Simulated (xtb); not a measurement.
# C4H8Si (SMILES [SiH3]CC1C=C1): GFN2-xTB, part 2 of 2

xtb 6.7.1. Earlier steps stand in the parts before.

### Step 3. The doublet cation, same level

mol.xyz

```xyz
13
start
Si    -1.13229     1.60514    -0.17945
C      0.18251     0.52112     0.66585
C      0.08244    -0.93438     0.25589
C      1.31133    -1.78363     0.11880
C      0.74467    -1.42483    -0.99496
H     -0.99383     2.98789     0.28311
H     -0.95007     1.55429    -1.63133
H     -2.46754     1.10839     0.15854
H      0.07969     0.59485     1.75150
H      1.18082     0.89052     0.42107
H     -0.84701    -1.40606     0.57127
H      2.08917    -2.28925     0.63652
H      0.72009    -1.42406    -2.05681
```

Started as:

```
$ xtb mol.xyz -c 1 -u 1 --gfn 2 --grad --parallel 1 > mol.out
```

What it wrote:

```text
* xtb version 6.7.1
   ID    Z sym.   atoms
    1   14 Si     1
    2    6 C      2-5
    3    1 H      6-13

           -------------------------------------------------
          |                Calculation Setup                |
           -------------------------------------------------

          program call               : xtb mol.xyz -c 1 -u 1 --gfn 2 --grad --parallel 1
          coordinate file            : mol.xyz
          omp threads                :                     1

           -------------------------------------------------
          |                 G F N 2 - x T B                 |
           -------------------------------------------------

      * Hamiltonian:
        H0-scaling (s, p, d)           1.850000    2.230000    2.230000
        zeta-weighting                 0.500000
      * Dispersion:
        s8                             2.700000
        a1                             0.520000
        a2                             5.000000
        s9                             5.000000
      * Repulsion:
        kExp                           1.500000    1.000000
        rExp                           1.000000
      * Coulomb:
        alpha                          2.000000
        third order                    shell-resolved
        anisotropic                    true
        a3                             3.000000
        a5                             4.000000
        cn-shift                       1.200000
        cn-exp                         4.000000
        max-rad                        5.000000

          ...................................................
          :                      SETUP                      :
          :.................................................:
          :  # basis functions                  34          :
          :  # atomic orbitals                  33          :
          :  # shells                           19          :
          :  # electrons                        27          :
          :  max. iterations                   250          :
          :  Hamiltonian                  GFN2-xTB          :
          :  restarted?                      false          :
          :  GBSA solvation                  false          :
          :  PC potential                    false          :
          :  electronic temp.          300.0000000     K    :
          :  accuracy                    1.0000000          :
          :  -> integral cutoff          0.2500000E+02      :
          :  -> integral neglect         0.1000000E-07      :
          :  -> SCF convergence          0.1000000E-05 Eh   :
          :  -> wf. convergence          0.1000000E-03 e    :
          :  Broyden damping             0.4000000          :
          :  net charge                          1          :
          :  unpaired electrons                  1          :
          ...................................................

 iter      E             dE          RMSdq      gap      omega  full diag
   1    -13.9493960 -0.139494E+02  0.604E+00    4.90       0.0  T
   2    -14.0129181 -0.635221E-01  0.325E+00    4.70       1.0  T
   3    -14.0115617  0.135649E-02  0.169E+00    4.66       1.0  T
   4    -14.0137351 -0.217343E-02  0.755E-01    4.61       1.0  T
   5    -14.0155084 -0.177334E-02  0.554E-01    4.67       1.0  T
   6    -14.0152365  0.271951E-03  0.350E-01    4.55       1.0  T
   7    -14.0151592  0.773091E-04  0.207E-01    4.68       1.0  T
   8    -14.0155641 -0.404901E-03  0.102E-01    4.61       1.0  T
   9    -14.0156567 -0.926147E-04  0.457E-02    4.63       1.0  T
  10    -14.0156567 -0.365813E-07  0.333E-02    4.63       1.0  T
  11    -14.0156571 -0.410496E-06  0.150E-02    4.63       1.8  T
  12    -14.0156582 -0.104936E-05  0.744E-03    4.63       3.7  T
  13    -14.0156583 -0.857778E-07  0.373E-03    4.63       7.4  T
  14    -14.0156583 -0.256750E-07  0.109E-03    4.63      25.5  T
  15    -14.0156583 -0.495083E-09  0.305E-04    4.63      90.8  T
  16    -14.0156583 -0.684370E-09  0.815E-05    4.63     340.4  T

   *** convergence criteria satisfied after 16 iterations ***

         #    Occupation            Energy/Eh            Energy/eV
      -------------------------------------------------------------
         1        2.0000           -0.9292066             -25.2850
       ...           ...                  ...                  ...
         8        2.0000           -0.6739407             -18.3389
         9        2.0000           -0.6594447             -17.9444
        10        2.0000           -0.6364823             -17.3196
        11        2.0000           -0.6094113             -16.5829
        12        1.9999           -0.6056202             -16.4798
        13        1.9930           -0.6014131             -16.3653
        14        1.0071           -0.5920169             -16.1096 (HOMO)
        15                         -0.4218074             -11.4780 (LUMO)
        16                         -0.3726047             -10.1391
        17                         -0.3689021             -10.0383
        18                         -0.3673811              -9.9969
        19                         -0.2866167              -7.7992
       ...                                ...                  ...
        33                          0.6761433              18.3988
      -------------------------------------------------------------
                  HL-Gap            0.1702095 Eh            4.6316 eV
             Fermi-level           -0.5518107 Eh          -15.0155 eV

 SCC (total)                   0 d,  0 h,  0 min,  0.011 sec
 SCC setup                      ...        0 min,  0.000 sec (  0.867%)
 Dispersion                     ...        0 min,  0.000 sec (  0.674%)
 classical contributions        ...        0 min,  0.000 sec (  0.214%)
 integral evaluation            ...        0 min,  0.001 sec ( 11.101%)
 iterations                     ...        0 min,  0.006 sec ( 59.898%)
 molecular gradient             ...        0 min,  0.003 sec ( 25.892%)
 printout                       ...        0 min,  0.000 sec (  1.244%)

         :::::::::::::::::::::::::::::::::::::::::::::::::::::
         ::                     SUMMARY                     ::
         :::::::::::::::::::::::::::::::::::::::::::::::::::::
         :: total energy             -13.777779744653 Eh    ::
         :: gradient norm              0.087182645941 Eh/a0 ::
         :: HOMO-LUMO gap              4.631637295665 eV    ::
         ::.................................................::
         :: SCC energy               -14.015649718501 Eh    ::
         :: -> isotropic ES            0.102732908843 Eh    ::
         :: -> anisotropic ES         -0.010072175476 Eh    ::
         :: -> anisotropic XC          0.011044510029 Eh    ::
         :: -> dispersion             -0.006503521696 Eh    ::
         :: repulsion energy           0.237869973849 Eh    ::
         :: add. restraining           0.000000000000 Eh    ::
         :: total charge               0.999999999994 e     ::
         :::::::::::::::::::::::::::::::::::::::::::::::::::::

           -------------------------------------------------
          |                Property Printout                |
           -------------------------------------------------

    * Orbital Energies and Occupations

         #    Occupation            Energy/Eh            Energy/eV
      -------------------------------------------------------------
         1        2.0000           -0.9292066             -25.2850
         2        2.0000           -0.8666078             -23.5816
         3        2.0000           -0.8018317             -21.8190
         4        2.0000           -0.7589954             -20.6533
         5        2.0000           -0.7521095             -20.4659
         6        2.0000           -0.7164680             -19.4961
         7        2.0000           -0.7014932             -19.0886
         8        2.0000           -0.6739407             -18.3389
         9        2.0000           -0.6594447             -17.9444
        10        2.0000           -0.6364823             -17.3196
        11        2.0000           -0.6094113             -16.5829
        12        1.9999           -0.6056202             -16.4798
        13        1.9930           -0.6014131             -16.3653
        14        1.0071           -0.5920169             -16.1096 (HOMO)
        15                         -0.4218074             -11.4780 (LUMO)
        16                         -0.3726047             -10.1391
        17                         -0.3689021             -10.0383
        18                         -0.3673811              -9.9969
        19                         -0.2866167              -7.7992
        20                         -0.2765346              -7.5249
        21                         -0.2409191              -6.5557
        22                         -0.1231312              -3.3506
        23                         -0.0664097              -1.8071
        24                         -0.0385893              -1.0501
        25                         -0.0083469              -0.2271
       ...                                ...                  ...
        33                          0.6761433              18.3988
      -------------------------------------------------------------
                  HL-Gap            0.1702095 Eh            4.6316 eV
             Fermi-level           -0.5518107 Eh          -15.0155 eV

     #   Z          covCN         q      C6AA      α(0)
     1  14 Si       3.646     0.516    97.152    18.900
     2   6 C        3.700    -0.116    22.898     6.843
     3   6 C        3.872     0.019    20.214     6.393
     4   6 C        2.885     0.021    27.545     8.604
     5   6 C        2.885     0.009    27.818     8.647
     6   1 H        0.918     0.009     2.913     2.670
     7   1 H        0.918    -0.015     3.335     2.856
     8   1 H        0.918    -0.016     3.349     2.862
     9   1 H        0.924     0.109     1.705     2.042
    10   1 H        0.924     0.086     1.917     2.165
    11   1 H        0.925     0.083     1.950     2.184
    12   1 H        0.927     0.150     1.393     1.846
    13   1 H        0.927     0.146     1.418     1.862

 Mol. C6AA /au·bohr⁶  :       1700.444617
 Mol. C8AA /au·bohr⁸  :      52561.389856
 Mol. α(0) /au        :         67.874152

Wiberg/Mayer (AO) data.
largest (>0.10) Wiberg bond orders for each atom

 ---------------------------------------------------------------------------
     #   Z sym  total        # sym  WBO       # sym  WBO       # sym  WBO
 ---------------------------------------------------------------------------
     1  14 Si   3.378 --     8 H    0.899     7 H    0.895     6 H    0.858
                             2 C    0.596
     2   6 C    3.872 --     3 C    1.135    10 H    0.973     9 H    0.950
                             1 Si   0.596
     3   6 C    3.909 --     2 C    1.135    11 H    0.955     5 C    0.884
                             4 C    0.838
     4   6 C    3.883 --     5 C    1.962    12 H    0.938     3 C    0.838
     5   6 C    3.905 --     4 C    1.962    13 H    0.937     3 C    0.884
     6   1 H    0.986 --     1 Si   0.858
     7   1 H    0.998 --     1 Si   0.895
     8   1 H    0.999 --     1 Si   0.899
     9   1 H    0.987 --     2 C    0.950
    10   1 H    0.992 --     2 C    0.973
    11   1 H    0.992 --     3 C    0.955
    12   1 H    0.975 --     4 C    0.938
    13   1 H    0.978 --     5 C    0.937
 ---------------------------------------------------------------------------

Topologies differ in total number of bonds
Writing topology from bond orders to xtbtopo.mol

molecular dipole:
                 x           y           z       tot (Debye)
 q only:       -0.128       0.303      -0.147
   full:        0.155       0.139       0.049       0.544
molecular quadrupole (traceless):
                xx          xy          yy          xz          yz          zz
 q only:       -1.337      -8.787       5.439       0.369       0.784      -4.102
  q+dip:       -2.186      -7.241       4.038       0.327       0.978      -1.852
   full:       -1.823      -7.864       5.132       0.604       0.768      -3.309

           -------------------------------------------------
          | TOTAL ENERGY              -13.777779744653 Eh   |
          | GRADIENT NORM               0.087182645941 Eh/α |
          | HOMO-LUMO GAP               4.631637295665 eV   |
           -------------------------------------------------

------------------------------------------------------------------------
------------------------------------------------------------------------
 total:
 * wall-time:     0 d,  0 h,  0 min,  0.021 sec
 *  cpu-time:     0 d,  0 h,  0 min,  0.021 sec
 * ratio c/w:     0.999 speedup
 SCF:
 * wall-time:     0 d,  0 h,  0 min,  0.011 sec
 *  cpu-time:     0 d,  0 h,  0 min,  0.011 sec
 * ratio c/w:     1.000 speedup
```

Standard error:

```text
normal termination of xtb
```

Wall time 0.046 s (1 thread of Intel Xeon Platinum 8259CL at 2.50GHz (Skylake/Cascade Lake), shared host).

### Step 4. Summary of results

This closing draws on all 2 parts.

Level: GFN2-xTB.

| quantity | value |
| --- | --- |
| singlet C4H8Si: total energy | -14.26220 Eh |
| singlet C4H8Si: dipole moment | 0.66 D |
| singlet C4H8Si: HOMO energy | -10.26 eV |
| singlet C4H8Si: LUMO energy | -5.65 eV |
| singlet C4H8Si: HOMO–LUMO gap | 4.61 eV |
| singlet C4H8Si: dispersion energy | -21.05 kJ/mol |
| singlet C4H8Si: largest force on an atom | 0.026 eV/Å |
| singlet C4H8Si: mean polarisability (D4 model) | 74.1 bohr³ |
| doublet cation: total energy | -13.77778 Eh |
| doublet cation: HOMO energy (partly filled) | -16.11 eV |
| doublet cation: LUMO energy | -11.48 eV |
| doublet cation: dispersion energy | -17.07 kJ/mol |
| doublet cation: largest force on an atom | 2.916 eV/Å |
| doublet cation: mean polarisability (D4 model) | 67.9 bohr³ |
| vertical ionisation energy (to the doublet cation) | 13.182 eV |

In words: The vertical ionisation energy comes to 13.18 eV (304 kcal/mol). xTB total energies overstate such differences by several eV unless an empirical shift is taken off; none is applied here. Mulliken charges (singlet C4H8Si) run from -0.16 on C2 to +0.44 on Si1. Mulliken charges (doublet cation) run from -0.12 on C2 to +0.52 on Si1.
